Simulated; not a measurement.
# Ga3O2: what a guessed cell relaxes into, part 2 of 3

Where does this trial cell of Ga3O2 go when cell and atoms are let free?

DFT PBE, scalar-relativistic, plane waves, PAW. The steps go on from the part before.

### Step 4. A loose first relaxation

input.yaml

```yaml
crystal:
  lattice:
    - [4.05527995, 0.0, 0.0]
    - [-2.02763998, 3.51197546, 0.0]
    - [0.0, 0.0, 6.42379941]
  atoms:
    - { symbol: Ga, position: [0.33333333, 0.66666667, 0.63003457] }
    - { symbol: Ga, position: [0.0, 0.0, 0.0] }
    - { symbol: Ga, position: [0.66666667, 0.33333333, 0.36996543] }
    - { symbol: O, position: [0.33333333, 0.66666667, 0.22304016] }
    - { symbol: O, position: [0.66666667, 0.33333333, 0.77695984] }
basis:
  ecutwfc: 420
kpoints:
  mp_grid: { grid: [6, 6, 4] }
hamiltonian:
  xc: pbe
scf:
  occupations: { method: gaussian, width: 0.1 }
  lower_state_search: "off"
output:
  forces: true
  stress: true
  eigenvalues: true
relax:
  adjacent_minimum: "off"
  f_tol: 0.04
  max_steps: 70
  cell: { stress_tol: 0.4 }
```

On the command line:

```
$ dft run input.yaml --threads 1 --pin off --max-ram 2560MiB --backend cpu --events-out ev --progress --plain --runs-dir out
```

The program printed:

```text
Warning: RAYON_NUM_THREADS=1 ignored (pool sized by the plan → 1); use --threads N
Engine: dft, x86_64-unknown-linux-gnu
Pseudopotentials: kind: paw
Pseudopotential: Ga, paw, valence charge 13, recommended cutoff 420 eV (normal), Ga.paw
Pseudopotential: O, paw, valence charge 6, recommended cutoff 420 eV (normal), O.paw
Functional definition: PBE
  parameter kappa = 0.804
  parameter beta = 0.06672455060314922
  exchange = pbe_x(kappa = kappa, mu = beta*pi^2/3)
  correlation = pbe_c(beta = beta)
Crystal: 5 atoms, lattice volume = 91.488 Å³
Basis set: ecut = 420 eV, 1785 PW (Γ), exchange–correlation on 60×60×90 points (8 copies of the dense FFT grid, shifted against one another)
Bands: 31, of which v1, the nominal top of the filled ones, is band 26 counted from 1 (25 counted from 0)
Symmetry: 12 space group operations
Space group: P-3m1 (ITA 164), of the structure as read, at distance tolerance 4.5e-5 Å
k-points: 24 of 144
Non-local potential: Ga, projectors of the file, l = 0: 2, l = 1: 2, l = 2: 3, l = 3: 1
Non-local potential: O, projectors of the file, l = 0: 2, l = 1: 2, l = 2: 1
PAW form: soft (Blöchl's): semilocal exchange-correlation on the pseudo side does not see the compensation charge
PAW one-centre angular grid: Ga, 590 points (default); XC on 64 Gauss nodes
PAW one-centre angular grid: O, 110 points (default); XC on 64 Gauss nodes
Initial density: superposition of atomic densities (neutral atoms: chi_scale 0, normalization atom), corrected by the library's trained network
Initial wavefunctions: pseudopotential atomic-orbital guess
Functional: x = pbe(κ = 0.804, μ = 0.2195149727645171), c = pbe(β = 0.06672455060314922)
SCF iter   1: F=—  HF=-12479.901896 eV  |F-HF|=—  |Δ(HF+E_count)|=         —  Δρ=3.12e-3  dr2=1.29e-2  ethr=1.77e-3  ⟨swp⟩=5.2  Hψ=2670  notcnv=0
preconditioner: auto → LDOS  [metal: Δε(μ)=0.062 eV  Ē_g=13.903 eV  σ=0.100 eV  W_gap=0.33  n_scr=22 (ndim 8)  ℏωp=27.7 eV  f_vac=0.016  D(μ)=2.42/eV (n_scr^D=22)  β→1.0]
SCF iter   2: F=—  HF=-12479.902037 eV  |F-HF|=—  |Δ(HF+E_count)|=   1.41e-4  Δρ=1.32e-3  dr2=2.99e-3  ethr=2.53e-5  ⟨swp⟩=2.6  Hψ=1533  notcnv=0  defer=1
SCF iter   3: F=—  HF=-12479.901451 eV  |F-HF|=—  |Δ(HF+E_count)|=   5.86e-4  Δρ=4.83e-4  dr2=2.65e-4  ethr=5.87e-6  ⟨swp⟩=2.0  Hψ=1285  notcnv=0  defer=2
SCF iter   4: F=—  HF=-12479.901435 eV  |F-HF|=—  |Δ(HF+E_count)|=   1.54e-5  Δρ=1.34e-4  dr2=2.01e-5  ethr=5.19e-7  ⟨swp⟩=3.0  Hψ=1224  notcnv=0  defer=2
SCF iter   5: F=—  HF=-12479.901384 eV  |F-HF|=—  |Δ(HF+E_count)|=   5.10e-5  Δρ=7.26e-5  dr2=2.08e-6  ethr=3.95e-8  ⟨swp⟩=2.0  Hψ=1287  notcnv=0  defer=3
SCF iter   6: F=—  HF=-12479.901383 eV  |F-HF|=—  |Δ(HF+E_count)|=   1.54e-6  Δρ=1.07e-5  dr2=1.52e-7  ethr=4.07e-9  ⟨swp⟩=2.0  Hψ=1285  notcnv=0  defer=3
SCF iter   7: F=-12479.901383 eV  HF=-12479.901383 eV  |F-HF|=3.88e-9  |Δ(HF+E_count)|=   8.68e-9  Δρ=2.93e-6  dr2=9.92e-9  ethr=1.96e-10  ⟨swp⟩=7.0  Hψ=2897  notcnv=0
SCF 1 converged in 7 iterations: F = -12479.901383 eV  dr2 = 9.92e-9
relax step   1: F+E_penalty+E_count = -12479.90138277 eV  Δ(F+E_penalty+E_count) = +0.000e0 eV  max|allowed force component| = 8.457e-1 eV/Å  Δτ_max = 0.0000 Å  P = -7.931 GPa  Ω = 91.488 Å³  (7 SCF iters, dr2 threshold 1.00e-7 eV, accepted)
Crystal: 5 atoms, lattice volume = 80.766 Å³
Basis set: ecut = 420 eV, 1557 PW (Γ), exchange–correlation on 60×60×90 points (8 copies of the dense FFT grid, shifted against one another)
Initial density: handed on by an earlier stage of this run
Initial wavefunctions: those handed on with the density
iter 1 solved again at ethr=2.34e-4 eV; its pass at ethr=3.10e-3 eV (dr2=1.19e-1 eV) is discarded
SCF iter   1: F=—  HF=-12480.620350 eV  |F-HF|=—  |Δ(HF+E_count)|=         —  Δρ=1.25e-2  dr2=1.19e-1  ethr=2.34e-4  ⟨swp⟩=1.0  Hψ=3746  notcnv=0
preconditioner: auto → LDOS  [metal: Δε(μ)=0.035 eV  Ē_g=14.434 eV  σ=0.100 eV  W_gap=0.19  n_scr=22 (ndim 8)  ℏωp=29.5 eV  f_vac=0.013  D(μ)=2.82/eV (n_scr^D=22)  β→1.0]
SCF iter   2: F=—  HF=-12480.603652 eV  |F-HF|=—  |Δ(HF+E_count)|=   1.67e-2  Δρ=6.43e-3  dr2=3.66e-2  ethr=2.34e-4  ⟨swp⟩=2.5  Hψ=1467  notcnv=0
SCF iter   3: F=—  HF=-12480.590503 eV  |F-HF|=—  |Δ(HF+E_count)|=   1.31e-2  Δρ=2.24e-3  dr2=4.32e-3  ethr=7.18e-5  ⟨swp⟩=2.0  Hψ=1459  notcnv=0  defer=4
SCF iter   4: F=—  HF=-12480.589141 eV  |F-HF|=—  |Δ(HF+E_count)|=   1.36e-3  Δρ=8.68e-4  dr2=1.24e-3  ethr=8.48e-6  ⟨swp⟩=2.5  Hψ=1261  notcnv=0  defer=4
SCF iter   5: F=—  HF=-12480.588809 eV  |F-HF|=—  |Δ(HF+E_count)|=   3.31e-4  Δρ=2.97e-4  dr2=8.36e-5  ethr=2.42e-6  ⟨swp⟩=2.0  Hψ=1288  notcnv=0  defer=4
SCF iter   6: F=—  HF=-12480.588788 eV  |F-HF|=—  |Δ(HF+E_count)|=   2.17e-5  Δρ=6.32e-5  dr2=4.69e-6  ethr=1.64e-7  ⟨swp⟩=2.6  Hψ=1202  notcnv=0  defer=4
SCF iter   7: F=-12480.588787 eV  HF=-12480.588788 eV  |F-HF|=5.18e-7  |Δ(HF+E_count)|=   1.32e-7  Δρ=2.04e-5  dr2=4.78e-7  ethr=9.80e-10  ⟨swp⟩=4.5  Hψ=3669  notcnv=0
SCF 2 converged in 7 iterations: F = -12480.588787 eV  dr2 = 4.78e-7
relax step   2: F+E_penalty+E_count = -12480.58878728 eV  Δ(F+E_penalty+E_count) = -6.874e-1 eV  max|allowed force component| = 6.194e-1 eV/Å  Δτ_max = 0.1239 Å  P = -3.337 GPa  Ω = 80.766 Å³  energy of the carried Pulay correction = +2.155e-2 eV  (7 SCF iters, dr2 threshold 5.00e-7 eV, accepted)
Crystal: 5 atoms, lattice volume = 74.642 Å³
Basis set: ecut = 420 eV, 1461 PW (Γ), exchange–correlation on 60×60×90 points (8 copies of the dense FFT grid, shifted against one another)
iter 1 solved again at ethr=1.66e-4 eV; its pass at ethr=3.10e-3 eV (dr2=8.45e-2 eV) is discarded
SCF iter   1: F=—  HF=-12480.989405 eV  |F-HF|=—  |Δ(HF+E_count)|=         —  Δρ=1.55e-2  dr2=8.47e-2  ethr=1.66e-4  ⟨swp⟩=1.4  Hψ=4484  notcnv=0
preconditioner: auto → Kerker (q_TF=auto, 2.560 Å⁻¹)  [metal: Δε(μ)=0.034 eV  Ē_g=14.833 eV  σ=0.100 eV  W_gap=0.18  n_scr=22 (ndim 8)  ℏωp=30.7 eV  f_vac=0.009  D(μ)=1.44/eV (n_scr^D=2)]
SCF iter   2: F=—  HF=-12480.972621 eV  |F-HF|=—  |Δ(HF+E_count)|=   1.68e-2  Δρ=7.71e-3  dr2=2.31e-2  ethr=1.66e-4  ⟨swp⟩=3.1  Hψ=1450  notcnv=0
preconditioner: auto → Resta (q_TF=auto, 2.560 Å⁻¹)  ε∞=5.3  [insulator: Δε(μ)=0.200 eV  Ē_g=14.777 eV  σ=0.100 eV  W_gap=0.59  n_scr=22 (ndim 8)  ℏωp=30.7 eV  f_vac=0.008  D(μ)=1.46/eV (n_scr^D=2)  ε∞_Penn≈5.3]
SCF iter   3: F=—  HF=-12480.969413 eV  |F-HF|=—  |Δ(HF+E_count)|=   3.21e-3  Δρ=1.76e-3  dr2=1.80e-3  ethr=4.54e-5  ⟨swp⟩=2.2  Hψ=1444  notcnv=0
SCF iter   4: F=—  HF=-12480.968158 eV  |F-HF|=—  |Δ(HF+E_count)|=   1.26e-3  Δρ=6.63e-4  dr2=4.34e-4  ethr=3.53e-6  ⟨swp⟩=2.8  Hψ=1668  notcnv=0
SCF iter   5: F=—  HF=-12480.968198 eV  |F-HF|=—  |Δ(HF+E_count)|=   4.01e-5  Δρ=1.60e-4  dr2=1.93e-5  ethr=8.52e-7  ⟨swp⟩=2.6  Hψ=1262  notcnv=0
SCF iter   6: F=—  HF=-12480.968206 eV  |F-HF|=—  |Δ(HF+E_count)|=   7.83e-6  Δρ=4.09e-5  dr2=1.24e-6  ethr=3.78e-8  ⟨swp⟩=2.0  Hψ=1176  notcnv=0
SCF iter   7: F=-12480.968207 eV  HF=-12480.968207 eV  |F-HF|=2.30e-7  |Δ(HF+E_count)|=   1.46e-6  Δρ=1.96e-5  dr2=2.03e-7  ethr=9.80e-10  ⟨swp⟩=7.3  Hψ=4142  notcnv=0
SCF 3 converged in 7 iterations: F = -12480.968207 eV  dr2 = 2.03e-7
relax step   3: F+E_penalty+E_count = -12480.96820714 eV  Δ(F+E_penalty+E_count) = -3.794e-1 eV  max|allowed force component| = 4.465e-1 eV/Å  Δτ_max = 0.1367 Å  P = +2.183 GPa  Ω = 74.642 Å³  energy of the carried Pulay correction = +3.512e-2 eV  (7 SCF iters, dr2 threshold 5.00e-7 eV, accepted)
[... from here on, the SCF cycles and remarks between the steps are left out ...]
relax step   4: F+E_penalty+E_count = -12481.30672230 eV  Δ(F+E_penalty+E_count) = -3.385e-1 eV  max|allowed force component| = 9.237e-1 eV/Å  Δτ_max = 0.0556 Å  P = +4.387 GPa  Ω = 72.303 Å³  energy of the carried Pulay correction = +4.057e-2 eV  (9 SCF iters, dr2 threshold 5.00e-7 eV, accepted)
relax step   5: F+E_penalty+E_count = -12481.81066776 eV  Δ(F+E_penalty+E_count) = -5.039e-1 eV  max|allowed force component| = 5.790e-1 eV/Å  Δτ_max = 0.0876 Å  P = +0.773 GPa  Ω = 72.247 Å³  energy of the carried Pulay correction = +4.070e-2 eV  (10 SCF iters, dr2 threshold 5.00e-7 eV, accepted)
relax step   6: F+E_penalty+E_count = -12482.18874594 eV  Δ(F+E_penalty+E_count) = -3.781e-1 eV  max|allowed force component| = 3.516e-1 eV/Å  Δτ_max = 0.1178 Å  P = -0.041 GPa  Ω = 69.064 Å³  energy of the carried Pulay correction = +4.838e-2 eV  (10 SCF iters, dr2 threshold 5.00e-7 eV, accepted)
relax step   7: F+E_penalty+E_count = -12482.44653801 eV  Δ(F+E_penalty+E_count) = -2.578e-1 eV  max|allowed force component| = 8.506e-1 eV/Å  Δτ_max = 0.0741 Å  P = +2.749 GPa  Ω = 65.869 Å³  energy of the carried Pulay correction = +5.640e-2 eV  (9 SCF iters, dr2 threshold 5.00e-7 eV, accepted)
relax step   8: F+E_penalty+E_count = -12482.73578007 eV  Δ(F+E_penalty+E_count) = -2.892e-1 eV  max|allowed force component| = 2.030e-1 eV/Å  Δτ_max = 0.1920 Å  P = +3.609 GPa  Ω = 65.065 Å³  energy of the carried Pulay correction = +5.847e-2 eV  (10 SCF iters, dr2 threshold 5.00e-7 eV, accepted)
relax step   9: F+E_penalty+E_count = -12482.74640476 eV  Δ(F+E_penalty+E_count) = -1.062e-2 eV  max|allowed force component| = 1.957e-1 eV/Å  Δτ_max = 0.0041 Å  P = -2.873 GPa  Ω = 67.709 Å³  energy of the carried Pulay correction = +5.174e-2 eV  (9 SCF iters, dr2 threshold 5.00e-7 eV, accepted)
relax step  10: F+E_penalty+E_count = -12482.66552567 eV  Δ(F+E_penalty+E_count) = +8.088e-2 eV  max|allowed force component| = 8.304e-2 eV/Å  Δτ_max = 0.0190 Å  P = +3.767 GPa  Ω = 63.076 Å³  energy of the carried Pulay correction = +6.368e-2 eV  (7 SCF iters, dr2 threshold 5.00e-7 eV, rejected (line search))
relax step  11: F+E_penalty+E_count = -12482.76292501 eV  Δ(F+E_penalty+E_count) = -1.652e-2 eV  max|allowed force component| = 1.276e-1 eV/Å  Δτ_max = 0.0203 Å  P = +0.566 GPa  Ω = 66.093 Å³  energy of the carried Pulay correction = +5.582e-2 eV  (11 SCF iters, accepted)
relax step  12: F+E_penalty+E_count = -12482.76713664 eV  Δ(F+E_penalty+E_count) = -4.212e-3 eV  max|allowed force component| = 1.094e-2 eV/Å  Δτ_max = 0.0086 Å  P = -0.091 GPa  Ω = 66.286 Å³  energy of the carried Pulay correction = +5.533e-2 eV  (7 SCF iters, dr2 threshold 5.00e-7 eV, accepted)
relax step  13: F+E_penalty+E_count = -12483.05079239 eV  Δ(F+E_penalty+E_count) = -2.837e-1 eV  max|allowed force component| = 4.442e-2 eV/Å  Δτ_max = 0.0000 Å  P = +3.891 GPa  Ω = 66.286 Å³  stress off target by 1.19e1 GPa  SCF on the basis re-selected at this cell (its energy is not comparable with the rows above)  (9 SCF iters)
relax step  14: F+E_penalty+E_count = -12483.16885429 eV  Δ(F+E_penalty+E_count) = -1.181e-1 eV  max|allowed force component| = 1.312e-1 eV/Å  Δτ_max = 0.0441 Å  P = +3.469 GPa  Ω = 67.096 Å³  energy of the carried Pulay correction = -2.534e-3 eV  (8 SCF iters, dr2 threshold 5.00e-7 eV, accepted)
relax step  15: F+E_penalty+E_count = -12483.25640702 eV  Δ(F+E_penalty+E_count) = -8.755e-2 eV  max|allowed force component| = 2.016e-2 eV/Å  Δτ_max = 0.0295 Å  P = +1.460 GPa  Ω = 68.954 Å³  energy of the carried Pulay correction = -7.968e-3 eV  (7 SCF iters, dr2 threshold 5.00e-7 eV, accepted)
relax step  16: F+E_penalty+E_count = -12483.26380785 eV  Δ(F+E_penalty+E_count) = -7.401e-3 eV  max|allowed force component| = 2.766e-1 eV/Å  Δτ_max = 0.0330 Å  P = +0.127 GPa  Ω = 71.887 Å³  energy of the carried Pulay correction = -1.605e-2 eV  (11 SCF iters, dr2 threshold 5.00e-7 eV, accepted)
relax step  17: F+E_penalty+E_count = -12483.27270068 eV  Δ(F+E_penalty+E_count) = -8.893e-3 eV  max|allowed force component| = 6.484e-2 eV/Å  Δτ_max = 0.0314 Å  P = -0.209 GPa  Ω = 71.451 Å³  energy of the carried Pulay correction = -1.495e-2 eV  (8 SCF iters, dr2 threshold 5.00e-7 eV, accepted)
relax step  18: F+E_penalty+E_count = -12483.27457065 eV  Δ(F+E_penalty+E_count) = -1.870e-3 eV  max|allowed force component| = 2.591e-3 eV/Å  Δτ_max = 0.0082 Å  P = -0.001 GPa  Ω = 71.210 Å³  energy of the carried Pulay correction = -1.427e-2 eV  (7 SCF iters, dr2 threshold 5.00e-7 eV, accepted)
relax step  19: F+E_penalty+E_count = -12483.31501383 eV  Δ(F+E_penalty+E_count) = -4.044e-2 eV  max|allowed force component| = 5.576e-4 eV/Å  Δτ_max = 0.0000 Å  P = +0.715 GPa  Ω = 71.210 Å³  stress off target by 1.66e0 GPa  SCF on the basis re-selected at this cell (its energy is not comparable with the rows above)  (7 SCF iters)
relax step  20: F+E_penalty+E_count = -12483.31961231 eV  Δ(F+E_penalty+E_count) = -4.598e-3 eV  max|allowed force component| = 1.825e-2 eV/Å  Δτ_max = 0.0182 Å  P = +0.150 GPa  Ω = 72.549 Å³  energy of the carried Pulay correction = -3.779e-3 eV  (9 SCF iters, dr2 threshold 5.00e-7 eV, accepted)
relax step  21: F+E_penalty+E_count = -12483.31883422 eV  Δ(F+E_penalty+E_count) = +7.781e-4 eV  max|allowed force component| = 2.061e-2 eV/Å  Δτ_max = 0.0121 Å  P = +0.141 GPa  Ω = 73.248 Å³  energy of the carried Pulay correction = -5.966e-3 eV  (8 SCF iters, dr2 threshold 5.00e-7 eV, accepted)
iter 1 solved again at ethr=1.17e-7 eV; its pass at ethr=3.10e-3 eV (dr2=5.99e-5 eV) is discarded
SCF iter   1: F=—  HF=-12483.323539 eV  |F-HF|=—  |Δ(HF+E_count)|=         —  Δρ=5.49e-4  dr2=1.15e-5  ethr=1.17e-7  ⟨swp⟩=3.0  Hψ=4599  notcnv=0
preconditioner: auto → Kerker (q_TF=auto, 2.569 Å⁻¹)  [metal: Δε(μ)=0.045 eV  Ē_g=15.735 eV  σ=0.100 eV  W_gap=0.25  n_scr=24 (ndim 8)  ℏωp=31.0 eV  f_vac=0.000  D(μ)=2.97/eV (n_scr^D=24)]
SCF iter   2: F=—  HF=-12483.324857 eV  |F-HF|=—  |Δ(HF+E_count)|=   1.32e-3  Δρ=2.80e-4  dr2=3.91e-6  ethr=2.26e-8  ⟨swp⟩=2.0  Hψ=1361  notcnv=0
SCF iter   3: F=—  HF=-12483.325240 eV  |F-HF|=—  |Δ(HF+E_count)|=   3.83e-4  Δρ=1.15e-4  dr2=5.61e-7  ethr=7.67e-9  ⟨swp⟩=2.0  Hψ=915  notcnv=0
SCF iter   4: F=—  HF=-12483.325316 eV  |F-HF|=—  |Δ(HF+E_count)|=   7.58e-5  Δρ=6.87e-6  dr2=2.68e-8  ethr=1.10e-9  ⟨swp⟩=2.0  Hψ=1361  notcnv=0
SCF iter   5: F=—  HF=-12483.325316 eV  |F-HF|=—  |Δ(HF+E_count)|=   1.03e-7  Δρ=3.01e-6  dr2=8.08e-9  ethr=5.25e-11  ⟨swp⟩=2.0  Hψ=1312  notcnv=0
SCF iter   6: F=—  HF=-12483.325316 eV  |F-HF|=—  |Δ(HF+E_count)|=   3.27e-9  Δρ=1.66e-6  dr2=3.35e-9  ethr=6.27e-12  ⟨swp⟩=4.0  Hψ=2580  notcnv=0
SCF iter   7: F=-12483.325316 eV  HF=-12483.325316 eV  |F-HF|=9.28e-11  |Δ(HF+E_count)|=   6.06e-9  Δρ=6.44e-7  dr2=5.80e-10  ethr=6.27e-12  ⟨swp⟩=4.0  Hψ=2559  notcnv=0
SCF 22 converged in 7 iterations: F = -12483.325316 eV  dr2 = 5.80e-10
relax step  22: F+E_penalty+E_count = -12483.32531629 eV  Δ(F+E_penalty+E_count) = -6.482e-3 eV  max|allowed force component| = 2.046e-2 eV/Å  Δτ_max = 0.0000 Å  P = +0.167 GPa  Ω = 73.248 Å³  stress off target by 2.98e-1 GPa  SCF on the basis re-selected at this cell (its energy is not comparable with the rows above)  (7 SCF iters)
basis re-selected at this cell: Δ(F+E_penalty+E_count) = -6.482e-3 eV, ΔP = +0.027 GPa vs the last step (what re-selecting the basis moved, of the pressure what is left beyond the Pulay correction that the steps carried, after the strain that the cell walked since its last selection, with what the two solves' SCF thresholds leave and, on support functions, any second-order correction that the steps lacked; it is no measure of the basis error at this ecutwfc). This SCF's stress stands 2.98e-1 GPa from its target on what of the cell is left free (relax.cell.stress_tol is 4.00e-1 GPa) and its largest allowed force component is 2.05e-2 eV/Å (relax.f_tol is 4.00e-2 eV/Å): within both
SCF converged after 7 iterations
Free energy (F): -12483.325316 eV
Harris-Foulkes:  -12483.325316 eV  (|F-HF|=9.28e-11)
Internal energy: -12483.310449 eV  (E = F + TS)
E sigma→0 (E₀):  -12483.317883 eV
Entropy (-TS):   -0.014867 eV (-2.973 meV/atom)
Fermi energy:    9.178920 eV
--- Per-component energies (eV) ---
  E_band       = -151.626896
  E_kinetic    = 692.713158
  E_local      = -6510.292082  (includes V_loc(G=0)·N_el)
  E_nonlocal   = 1373.265483
  E_hartree    = 2980.057047
  E_xc         = -352.528572
  E_vxc        = -359.042595  (∫ρ·V_xc dr)
  E_paw        = -6284.283900  (= ΣΔE_a)
  E_vpaw       = -1308.389756  (= ΣTr[D̂ρ^β])
  E_aug_tail   = 0.004460  (compensation charges beyond the density's cutoff)
  E_ewald      = -4382.246043
  E_smearing   = -0.014867  (= −TS)
  E_closure    = -0.000000  (closes the sum)
  Σ components = -12483.325316   (vs F -12483.325316, Δ=0.00e0)
--- Forces (eV/Å), atoms counted from 1 ---
  atom   1  Ga     0.00000000    -0.00000000    -0.02045761
  atom   2  Ga     0.00000000    -0.00000000     0.00000000
  atom   3  Ga    -0.00000000     0.00000000     0.02045761
  atom   4  O      0.00000000    -0.00000000    -0.01610591
  atom   5  O     -0.00000000     0.00000000     0.01610591
  max |Σ_I F_I| component: 1.85e-17 eV/Å
--- Stress (GPa, compression-positive) ---
        0.101715       0.000000       0.000000
        0.000000       0.101715       0.000000
        0.000000       0.000000       0.297996
  P = ⅓ Tr σ = 0.1671 GPa (1.671 kbar)
--- Band table (eV; the first three rows and the last of 24) ---
  k-point 0: bands = ["-11.2004", "-11.1406", "-6.3098", "-6.3098", "-6.2747", "-6.2747", "-6.1710", "-6.1579", "-6.0988", "-6.0988", "-6.0102", "-6.0102", "-5.9863", "-5.8655", "-5.8655", "-5.8152", "-5.8152", "-0.3190", "1.1506", "2.9242", "5.6224", "5.6224", "5.6428", "5.6428", "6.7514", "7.7537", "11.7667", "11.9892", "16.5784", "18.9028", "18.9028"]
  k-point 1: bands = ["-11.1974", "-11.1437", "-6.3098", "-6.3098", "-6.2747", "-6.2747", "-6.1738", "-6.1556", "-6.0987", "-6.0987", "-6.0102", "-6.0102", "-5.9860", "-5.8655", "-5.8655", "-5.8152", "-5.8152", "-0.2072", "0.8472", "3.3209", "5.6217", "5.6217", "5.6434", "5.6434", "6.0740", "8.4720", "10.8667", "12.8019", "16.2247", "18.8292", "18.8292"]
  k-point 2: bands = ["-11.1940", "-11.1472", "-6.3098", "-6.3098", "-6.2747", "-6.2747", "-6.1760", "-6.1539", "-6.0987", "-6.0987", "-6.0103", "-6.0103", "-5.9858", "-5.8655", "-5.8655", "-5.8152", "-5.8152", "-0.0255", "0.5202", "3.7590", "5.5210", "5.6213", "5.6213", "5.6438", "5.6438", "9.1854", "10.1583", "13.2561", "15.8600", "18.7780", "18.7780"]
  k-point 23: bands = ["-10.4707", "-10.4707", "-6.3005", "-6.1642", "-6.1624", "-6.1624", "-6.1180", "-6.0918", "-5.9956", "-5.9956", "-5.8909", "-5.8909", "-5.8500", "-5.8011", "-5.8011", "-5.5005", "-5.5005", "1.5830", "1.5830", "2.5694", "2.8526", "4.4372", "4.4372", "7.0002", "8.4645", "8.4645", "9.7909", "9.7909", "10.0997", "13.7836", "14.2076"]
--- Relaxed structure (19 steps of the walk, 18 accepted, 3 SCFs on fresh bases) ---
  F+E_penalty+E_count = -12483.32531629 eV   max|allowed force component| = 2.046e-2 eV/Å   (the final SCF, on the basis selected at the relaxed cell)
  cell:  # Å, volume = 73.2479 Å³
    - [3.026936832912609, 2.154725040529575e-9, -4.506574756454013e-33]
    - [-1.5134684183223512, 2.62140419187577, 5.520632842657053e-34]
    - [-7.138676637308662e-33, -3.111730841903776e-33, 9.23118978913173]
  atoms:
    - { symbol: Ga, position: [0.3333333333333333, 0.6666666666666666, 0.6319885995553677] }
    - { symbol: Ga, position: [-8.601024242807416e-34, -7.311858017634072e-34, -1.7282965325736357e-18] }
    - { symbol: Ga, position: [0.6666666666666666, 0.3333333333333333, 0.3680114004446321] }
    - { symbol: O, position: [0.3333333333333333, 0.6666666666666666, 0.2674325714241807] }
    - { symbol: O, position: [0.6666666666666666, 0.3333333333333333, 0.7325674285758194] }
```

Run time: 99 s. Hardware: 1 thread of Intel Xeon Platinum 8259CL at 2.50GHz (Skylake/Cascade Lake), shared host; peak memory 0.43 GiB.

Relaxation path:

```csv
step,energy from step 1 (eV/cell),largest force component (eV/Å),pressure (GPa),volume (Å³)
1,0.0000,0.8457,-7.93,91.49
2,-0.6874,0.6194,-3.34,80.77
3,-1.0668,0.4465,2.18,74.64
4,-1.4053,0.9237,4.39,72.30
5,-1.9093,0.5790,0.77,72.25
6,-2.2874,0.3516,-0.04,69.06
7,-2.5452,0.8506,2.75,65.87
8,-2.8344,0.2030,3.61,65.07
9,-2.8450,0.1957,-2.87,67.71
10,-2.7641,0.0830,3.77,63.08
11,-2.8615,0.1276,0.57,66.09
12,-2.8658,0.0109,-0.09,66.29
13,-3.1494,0.0444,3.89,66.29
14,-3.2675,0.1312,3.47,67.10
15,-3.3550,0.0202,1.46,68.95
16,-3.3624,0.2766,0.13,71.89
17,-3.3713,0.0648,-0.21,71.45
18,-3.3732,0.0026,0.00,71.21
19,-3.4136,0.0006,0.71,71.21
20,-3.4182,0.0183,0.15,72.55
21,-3.4175,0.0206,0.14,73.25
22,-3.4239,0.0205,0.17,73.25
```

Step 1 is the start. Steps 13, 19, 22 each repeat the geometry before them on a plane-wave basis chosen anew, so the energy can jump there without any move. Step 10 was tried and not accepted.

|  | before | after | change |
| --- | --- | --- | --- |
| a (Å) | 4.055 | 3.027 | -25.4 % |
| b (Å) | 4.055 | 3.027 | -25.4 % |
| c (Å) | 6.424 | 9.231 | +43.7 % |
| volume (Å³/atom) | 18.30 | 14.65 | -19.9 % |
| shortest distance (Å) | 2.524 | 1.979 | -21.6 % |
| space group (0.01 Å) | P-3m1 | P-3m1 | same |

The run keeps the 12 symmetry operations of the start, so it could not have lowered the symmetry.

(Continued in part 3 of 3.)
